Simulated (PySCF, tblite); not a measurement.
**C₃H₉B₂ClSi: geometry, infrared bands and NMR shifts**

Wanted: the infrared bands and NMR shifts of C₃H₉B₂ClSi (`ClB1BCC[SiH2]C1`), by calculation.

Programs: tblite 0.8.0 and PySCF 2.14.0, with density-fitted response routines of our own. Each step states its level of theory. These are calculated values for one molecule in the gas phase, unless marked as measured. Atoms count from 0, in the outputs and in this text.

### 1 Starting geometry

16 atoms, charge 0, multiplicity 1; geometry from: force field or distance geometry start.

Bonds of the start (Å): Cl0–B1 1.86, B1–B2 1.68, B2–C3 1.60, C3–C4 1.55, C4–Si5 1.88, Si5–C6 1.88, C6–B1 1.60, B2–H7 1.19, C3–H8 1.09, C3–H9 1.10, C4–H10 1.11, C4–H11 1.11, Si5–H12 1.45, Si5–H13 1.48, C6–H14 1.11, C6–H15 1.09.

### 2 Geometry optimisation with GFN2-xTB

What the job is given:

```
{"job": {"kind": "relax", "xc": "GFN2-xTB", "basis": "xTB"}, "charge": 0, "multiplicity": 1}
Cl    -0.998900     2.808600     1.190000
B     -0.180700     1.747300    -0.103400
B      1.288400     0.996400     0.196900
C      1.521000    -0.527400    -0.225400
C      0.443100    -1.300300     0.573300
Si    -1.259600    -0.774600    -0.013900
C     -1.187400     0.848900    -0.963300
H      2.049900     1.554300     0.929200
H      1.346900    -0.693100    -1.292800
H      2.473800    -0.916200     0.156000
H      0.581600    -2.396700     0.467700
H      0.629700    -1.041200     1.635100
H     -1.854200    -1.853800    -0.771200
H     -2.013500    -0.487100     1.224800
H     -0.674900     0.729800    -1.946000
H     -2.172700     1.313900    -1.068500
```

Command:

```
$ OMP_NUM_THREADS=1 python probes_run.py task.json out
```

The driver reads the jobs from task.json and runs them one after another.

Log:

```text
step      E/eV     max force
  0    -536.73763    1.991
  1    -536.92684    1.303
  2    -537.08127    0.773
  3    -537.12055    0.627
  4    -537.16401    0.467
  5    -537.18633    0.485
  6    -537.20920    0.369
  7    -537.22353    0.293
  8    -537.23375    0.182
  9    -537.23995    0.193
 10    -537.24634    0.224
 11    -537.25292    0.219
 12    -537.26023    0.190
 13    -537.26844    0.233
 14    -537.27683    0.203
 15    -537.28435    0.221
 16    -537.29025    0.200
 17    -537.29484    0.185
 18    -537.30021    0.188
 19    -537.30735    0.252
 20    -537.31517    0.319
 21    -537.32273    0.320
 22    -537.33058    0.269
 23    -537.34073    0.266
 24    -537.35571    0.339
 25    -537.37412    0.337
 26    -537.38760    0.257
 27    -537.39551    0.268
 28    -537.39454    0.484
 29    -537.40669    0.208
 30    -537.41239    0.238
 31    -537.42162    0.314
 32    -537.42639    0.240
 33    -537.43121    0.131
 34    -537.43469    0.121
 35    -537.43822    0.130
 36    -537.44141    0.188
 37    -537.44413    0.143
 38    -537.44619    0.177
 39    -537.44803    0.165
 40    -537.44989    0.167
 41    -537.45358    0.168
 42    -537.45589    0.130
 43    -537.45872    0.128
 44    -537.46054    0.115
 45    -537.46226    0.094
 46    -537.46404    0.091
 47    -537.46583    0.116
 48    -537.46732    0.106
 49    -537.46857    0.083
 50    -537.46988    0.083
 51    -537.47170    0.126
 52    -537.47409    0.145
 53    -537.47643    0.130
 54    -537.47812    0.093
 55    -537.47935    0.081
 56    -537.48050    0.100
 57    -537.48172    0.093
 58    -537.48267    0.075
 59    -537.48319    0.051
 60    -537.48353    0.053
 61    -537.48395    0.074
 62    -537.48447    0.082
 63    -537.48513    0.094
 64    -537.48607    0.087
 65    -537.48686    0.063
 66    -537.48786    0.085
 67    -537.48893    0.075
 68    -537.48989    0.081
 69    -537.49088    0.082
 70    -537.49227    0.109
 71    -537.49421    0.123
 72    -537.49613    0.100
 73    -537.49750    0.072
 74    -537.49847    0.074
 75    -537.49938    0.080
 76    -537.50058    0.108
 77    -537.50189    0.131
 78    -537.50308    0.091
 79    -537.50391    0.065
 80    -537.50434    0.056
 81    -537.50494    0.058
 82    -537.50540    0.057
 83    -537.50581    0.049
 84    -537.50616    0.041
 85    -537.50659    0.042
 86    -537.50703    0.048
 87    -537.50740    0.042
 88    -537.50763    0.027
 89    -537.50776    0.024
 90    -537.50782    0.021
 91    -537.50787    0.021
 92    -537.50794    0.018
 93    -537.50805    0.031
 94    -537.50817    0.037
 95    -537.50828    0.025
 96    -537.50835    0.020
 97    -537.50839    0.018
 98    -537.50845    0.021
 99    -537.50852    0.026
100    -537.50862    0.022
101    -537.50870    0.022
102    -537.50876    0.021
103    -537.50882    0.022
104    -537.50887    0.022
105    -537.50895    0.020
106    -537.50906    0.020
107    -537.50916    0.018
108    -537.50923    0.019
109    -537.50928    0.018
110    -537.50933    0.016
111    -537.50939    0.016
112    -537.50945    0.015
113    -537.50948    0.014
114    -537.50951    0.012
115    -537.50954    0.013
116    -537.50957    0.013
117    -537.50959    0.009
```

Hardware: 1 thread of Arm Neoverse N1, shared host.

Along the way: (not every step is listed)

| step | energy from step 0 (eV) | largest force (eV/Å) |
| --- | --- | --- |
| 0 | 0.0000 | 1.9906 |
| 1 | -0.1892 | 1.3032 |
| 2 | -0.3436 | 0.7727 |
| 3 | -0.3829 | 0.6269 |
| 4 | -0.4264 | 0.4675 |
| 5 | -0.4487 | 0.4850 |
| 6 | -0.4716 | 0.3688 |
| 7 | -0.4859 | 0.2932 |
| 8 | -0.4961 | 0.1817 |
| 18 | -0.5626 | 0.1885 |
| 28 | -0.6569 | 0.4841 |
| 38 | -0.7086 | 0.1766 |
| 48 | -0.7297 | 0.1059 |
| 58 | -0.7450 | 0.0752 |
| 68 | -0.7523 | 0.0806 |
| 78 | -0.7654 | 0.0909 |
| 88 | -0.7700 | 0.0270 |
| 98 | -0.7708 | 0.0210 |
| 108 | -0.7716 | 0.0195 |
| 112 | -0.7718 | 0.0147 |
| 113 | -0.7719 | 0.0143 |
| 114 | -0.7719 | 0.0123 |
| 115 | -0.7719 | 0.0127 |
| 116 | -0.7719 | 0.0127 |
| 117 | -0.7720 | 0.0093 |

Distances of close pairs at the start and the end, largest changes first:

| bond | before (Å) | after (Å) | change (Å) |
| --- | --- | --- | --- |
| Cl0–B1 | 1.862 | 1.730 | -0.132 |
| Si5–C6 | 1.882 | 1.925 | +0.042 |
| B1–B2 | 1.677 | 1.647 | -0.030 |
| C4–Si5 | 1.876 | 1.907 | +0.030 |
| B1–C6 | 1.600 | 1.570 | -0.030 |
| C6–H14 | 1.115 | 1.089 | -0.026 |
| Si5–H12 | 1.446 | 1.471 | +0.025 |
| B2–H7 | 1.195 | 1.174 | -0.020 |

The next job starts from the end point, and lists it.

### 3 Vibrational analysis with GFN2-xTB

What the job is given:

```
{"job": {"kind": "ir", "xc": "GFN2-xTB", "basis": "xTB"}, "charge": 0, "multiplicity": 1}
Cl    -0.667837     2.590951     1.494606
B     -0.146515     1.627212     0.155579
B      1.374120     1.057987    -0.117865
C      1.536566    -0.505128     0.072258
C      0.340764    -1.230914     0.708218
Si    -1.311780    -0.858661    -0.166662
C     -1.257054     0.976549    -0.743665
H      2.306309     1.621955    -0.555934
H      1.712576    -0.917622    -0.928420
H      2.444971    -0.747768     0.633491
H      0.531635    -2.306173     0.732914
H      0.261645    -0.913678     1.750572
H     -1.476667    -1.714158    -1.352432
H     -2.424449    -1.065702     0.768062
H     -0.988833     0.963965    -1.799015
H     -2.243049     1.430129    -0.663118
```

Log:

```text
mode    cm-1     km/mol
  1      61.0      0.23
  2      67.8      0.25
  3     161.6      0.77
  4     197.8      2.93
  5     247.3      2.46
  6     295.5      0.32
  7     364.1      0.84
  8     455.5     26.95
  9     479.1     26.30
 10     561.9      4.93
 11     580.7      3.31
 12     611.7     11.84
 13     656.8    134.17
 14     683.1     31.16
 15     704.5    144.81
 16     755.0     86.45
 17     762.8    252.44
 18     770.4     99.80
 19     805.0     85.39
 20     841.2     15.63
 21     879.9    109.07
 22    1005.8     71.53
 23    1024.2      6.11
 24    1056.1     50.46
 25    1073.5      8.57
 26    1084.9     77.90
 27    1118.1     19.29
 28    1171.9     10.29
 29    1278.4      0.89
 30    1301.3      4.19
 31    1449.5     15.00
 32    1466.4      1.26
 33    1486.5      5.28
 34    2197.1    396.24
 35    2228.3    279.14
 36    2608.5    125.39
 37    2912.4     22.24
 38    2944.3     30.76
 39    2956.9     72.38
 40    2973.9     24.75
 41    2990.3     35.79
 42    3004.5     20.93
```

Hardware: 1 thread of Arm Neoverse N1, shared host.

The strongest bands and the atoms that carry them (share of the mass-weighted mode):

| cm⁻¹ | km/mol | atoms |
| --- | --- | --- |
| 657 | 134.2 | H12 33 %, C4 21 %, H13 15 % |
| 704 | 144.8 | B2 15 %, H7 13 %, H14 12 %, C6 12 % |
| 763 | 252.4 | H12 40 %, H13 33 % |
| 770 | 99.8 | C4 20 %, Si5 18 %, B2 18 % |
| 880 | 109.1 | B1 35 %, H7 19 %, H14 15 %, H15 14 % |
| 2197 | 396.2 | H12 96 % |
| 2228 | 279.1 | H13 96 % |
| 2608 | 125.4 | H7 92 % |

### 4 Shielding tensors: PBE0/pcSseg-1

Settings changed since step 3:

```diff
@@ -1,2 +1,2 @@
-{"job": {"kind": "ir", "xc": "GFN2-xTB", "basis": "xTB"}, "charge": 0, "multiplicity": 1}
+{"job": {"kind": "nmr", "xc": "PBE0", "basis": "pcSseg-1"}, "charge": 0, "multiplicity": 1}
 Cl    -0.667837     2.590951     1.494606
```

With the program's defaults for keys left out, this is: GIAO PBE0/pcSseg-1 NMR shielding, non-relativistic, gas phase.

Log:

```text
coarse grid: 14264 points
cycle   1  E = -918.5231422471  dE =  6.259e-01  |g| = 4.485e-01  |ddm| = 3.613e+00
cycle   2  E = -918.5099865845  dE =  1.316e-02  |g| = 5.062e-01  |ddm| = 8.370e-01
cycle   3  E = -918.5765298169  dE = -6.654e-02  |g| = 5.388e-02  |ddm| = 4.879e-01
cycle   4  E = -918.5772376122  dE = -7.078e-04  |g| = 2.135e-02  |ddm| = 9.459e-02
cycle   5  E = -918.5773417761  dE = -1.042e-04  |g| = 4.440e-03  |ddm| = 2.901e-02
cycle   6  E = -918.5773468466  dE = -5.070e-06  |g| = 1.604e-03  |ddm| = 7.337e-03
final grid: 128064 points
cycle   7  E = -918.6126914107  dE = -3.520e-05  |g| = 7.496e-03  |ddm| = 2.919e-02
cycle   8  E = -918.6126838100  dE =  7.601e-06  |g| = 9.092e-03  |ddm| = 1.432e-02
cycle   9  E = -918.6127050752  dE = -2.127e-05  |g| = 6.759e-04  |ddm| = 8.289e-03
cycle  10  E = -918.6127051600  dE = -8.483e-08  |g| = 1.810e-04  |ddm| = 9.691e-04
cycle  11  E = -918.6127051681  dE = -8.084e-09  |g| = 4.703e-05  |ddm| = 2.642e-04
cycle  12  E = -918.6127051687  dE = -6.348e-10  |g| = 1.378e-05  |ddm| = 6.905e-05
converged SCF energy = -918.6127051687

GIAO shielding tensors (ppm)
atom      isotropic    diamagn.    paramagn.     s11        s22        s33       span
  0 Cl     655.671    1148.529    -492.858    387.339    541.099   1038.575    651.236
  1 B       13.093     191.844    -178.751    -87.571      8.171    118.679    206.250
  2 B       -2.570     191.988    -194.558   -103.029    -29.795    125.114    228.143
  3 C      148.327     251.087    -102.760    125.302    155.982    163.698     38.397
  4 C      179.286     252.307     -73.020    167.670    180.689    189.500     21.830
  5 Si     386.408     879.781    -493.374    345.480    388.039    425.704     80.225
  6 C      167.327     257.910     -90.583    132.246    180.539    189.196     56.950
  7 H       22.428      29.452      -7.025     13.430     25.477     28.377     14.947
  8 H       29.857      30.527      -0.670     24.933     29.085     35.553     10.620
  9 H       29.058      29.285      -0.227     23.657     27.601     35.916     12.259
 10 H       30.664      30.229       0.435     25.452     28.583     37.956     12.504
 11 H       30.732      31.563      -0.831     27.405     28.446     36.345      8.940
 12 H       27.203      29.024      -1.820     23.663     25.335     32.612      8.949
 13 H       27.256      29.050      -1.794     23.753     25.415     32.601      8.848
 14 H       30.181      31.675      -1.494     26.563     28.047     35.931      9.369
 15 H       30.236      30.532      -0.297     26.713     28.375     35.619      8.906
```

Run time: 46 s. Hardware: 1 thread of Arm Neoverse N1, shared host; peak memory 0.82 GiB.

Shifts follow as δ = σ(reference) − σ, with reference shieldings (ppm) from runs at the same level and on the same kind of geometry: ¹H TMS 31.72, ¹³C TMS 186.9, ²⁹Si TMS 349.2, ¹¹B BF3·OEt2 100.1, ³⁵Cl HCl 950. The references are single molecules in the gas phase. Atoms listed in one row are averaged.

| atoms | environment | σ (ppm) | δ (ppm) | δ scaled to CDCl3 |
| --- | --- | --- | --- | --- |
| C3 | sp3 CH2 bonded to B | 148.3 | 38.6 | 35.8 |
| C6 | sp3 CH2 bonded to B and Si | 167.3 | 19.6 | 17.2 |
| C4 | sp3 CH2 bonded to Si | 179.3 | 7.6 | 5.5 |
| H7 | hydrogen on a boron bonded to C, B, in a 6-membered ring | 22.43 | 9.29 | – |
| H12, H13 | hydrogen on a silicon bonded to 2 C, in a 6-membered ring | 27.23 | 4.49 | – |
| H8, H9 | hydrogen on an sp3 CH2 bonded to B | 29.46 | 2.26 | 2.24 |
| H14, H15 | hydrogen on an sp3 CH2 bonded to B and Si | 30.21 | 1.51 | 1.53 |
| H10, H11 | hydrogen on an sp3 CH2 bonded to Si | 30.70 | 1.02 | 1.07 |
| Cl0 | chlorine bonded to B | 656 | 294 | – |
| B2 | boron bonded to C, B, H, in a 6-membered ring | -2.6 | 102.6 | – |
| B1 | boron bonded to C, B, Cl, in a 6-membered ring | 13.1 | 87.0 | – |
| Si5 | silicon bonded to 2 C, 2 H, in a 6-membered ring | 386.4 | -37.2 | – |

The scaled column applies a straight-line fit of computed shieldings to shifts measured in CDCl3, with any fitted terms for Cl, Br or S neighbours (root-mean-square error 0.16 ppm for H, 1.9 ppm for C).

The run also stored atomic charges by several schemes (e):

| atoms | Mulliken | IAO | Hirshfeld | ESP fit |
| --- | --- | --- | --- | --- |
| Cl0 | -0.20 | -0.05 | -0.07 | -0.13 |
| B1 | 0.23 | 0.08 | 0.10 | 0.03 |
| B2 | 0.20 | 0.06 | 0.11 | 0.25 |
| C3 | -0.47 | -0.38 | -0.13 | -0.06 |
| C4 | -0.53 | -0.54 | -0.16 | -0.14 |
| Si5 | 0.65 | 0.77 | 0.35 | 0.36 |
| C6 | -0.72 | -0.66 | -0.23 | -0.26 |

Mayer bond orders: Cl0–B1 1.14, B1–B2 1.00, B2–C3 0.99, C3–C4 1.04, C4–Si5 0.92, Si5–C6 0.86, C6–B1 1.04.

Ring of atoms B1, B2, C3, C4, Si5, C6: NICS(0) 0.3, NICS(1) -2.5, NICS(1)zz 1.0 ppm (means of both faces).

### 5 Summary of results

| quantity | value |
| --- | --- |
| strongest single infrared mode (GFN2-xTB) | 2197 cm⁻¹, 396 km/mol |
| zero-point energy (GFN2-xTB) | 71.9 kcal/mol |
| ¹³C shifts against TMS (PBE0/pcSseg-1) | 38.6, 19.6, 7.6 ppm |
| ¹H shifts against TMS (PBE0/pcSseg-1, means over atoms taken as alike) | 9.29, 4.49, 2.26, 1.51, 1.02 ppm |
| ³⁵Cl shifts against HCl (PBE0/pcSseg-1) | 294 ppm |
| ¹¹B shifts against BF3·OEt2 (PBE0/pcSseg-1) | 102.6, 87.0 ppm |
| ²⁹Si shifts against TMS (PBE0/pcSseg-1) | -37.2 ppm |

Relaxing lowered the energy by 0.772 eV in 117 steps; the close pair that moved most is Cl0–B1, from 1.862 to 1.730 Å. All 42 modes are real, so the xTB geometry is a minimum. The strongest single mode, at 2197 cm⁻¹, moves mainly H12. Unscaled tight-binding wavenumbers are off by several per cent, some by more. Its intensities can rank the bands wrongly. At PBE0/pcSseg-1: The largest span, 651 ppm, is at Cl0, where the paramagnetic term is -493 ppm.
